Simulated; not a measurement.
# Ca2TlB: the cost of one run

Method: DFT PBE, scalar-relativistic, plane waves, PAW.

## Step 1: The structure to begin with

Symmetry: P3m1, No. 156, trigonal system. The conventional cell has a = 3.773 Å, b = 3.773 Å, c = 8.947 Å, α = 90.00°, β = 90.00°, γ = 120.00°. Ca (site symmetry 3m) has 3 B at 2.77 Å and 1 Tl at 3.12 Å in its first shell of neighbours. Ca (site symmetry 3m) has 3 Tl at 3.25 Å in its first shell of neighbours. Tl (site symmetry 3m) is surrounded by 3 B at 2.59 Å. B (site symmetry 3m) has 3 Tl at 2.59 Å and 3 Ca at 2.77 Å in its first shell of neighbours.

Structure file:

```
Ca Tl B
1.0
     3.77326    0.00000    0.00000
    -1.88663    3.26774    0.00000
     0.00000    0.00000    8.94724
Ca Tl B
2 1 1
Direct
  0.33333 0.66667 0.71027
  0.66667 0.33333 0.32885
  0.33333 0.66667 0.05878
  0.66667 0.33333 0.90210
```

The cell was relaxed beforehand at this level, from a generated guess; it needn't be the stable form of this composition. At a tolerance of 0.05 Å it has space group P3m1 (No. 156); it has 27.58 Å³/atom, an uncorrected energy of +0.44 eV/atom over the elements.

## Step 2: Bands, states and charges

Contents of input.yaml:

```yaml
crystal:
  lattice:
    - [3.7732595895, 0.0, 0.0]
    - [-1.8866297948, 3.2677386596, 0.0]
    - [0.0, 0.0, 8.947240453]
  atoms:
    - { symbol: Ca, position: [0.3333333333, 0.6666666667, 0.710267101] }
    - { symbol: Ca, position: [0.6666666667, 0.3333333333, 0.3288503024] }
    - { symbol: Tl, position: [0.3333333333, 0.6666666667, 0.0587795504] }
    - { symbol: B, position: [0.6666666667, 0.3333333333, 0.9021030461] }
basis:
  ecutwfc: 420
kpoints:
  mp_grid: { grid: [12, 12, 6] }
  band_path:
    path:
      - [[0.0, 0.0, 0.0], [0.5, 0.0, 0.0], [0.33333333, 0.33333333, 0.0], [0.0, 0.0, 0.0], [0.0, 0.0, 0.5], [0.5, 0.0, 0.5], [0.33333333, 0.33333333, 0.5], [0.0, 0.0, 0.5]]
      - [[0.5, 0.0, 0.5], [0.5, 0.0, 0.0]]
      - [[0.33333333, 0.33333333, 0.5], [0.33333333, 0.33333333, 0.0]]
    npoints: 14
hamiltonian:
  xc: pbe
scf:
  occupations: { method: gaussian, width: 0.1 }
  n_extra_bands: 10
output:
  forces: true
  stress: true
  eigenvalues: true
  populations: true
  dos: { projected: true, de: 0.02, nscf_kmesh: { grid: [15, 15, 8] } }
  bader: true
  write_density: true
  write_potential: true
  elf: true
  volumetric_format: npy
```

The run is started by

```
> dft run input.yaml --threads 1 --pin off --max-ram 2560MiB --backend cpu --events-out ev --progress --plain --runs-dir out
```

What time and memory should one allow on 1 thread of AMD EPYC (Zen 3), shared host?

About 4 min, with a peak of 0.66 GiB.
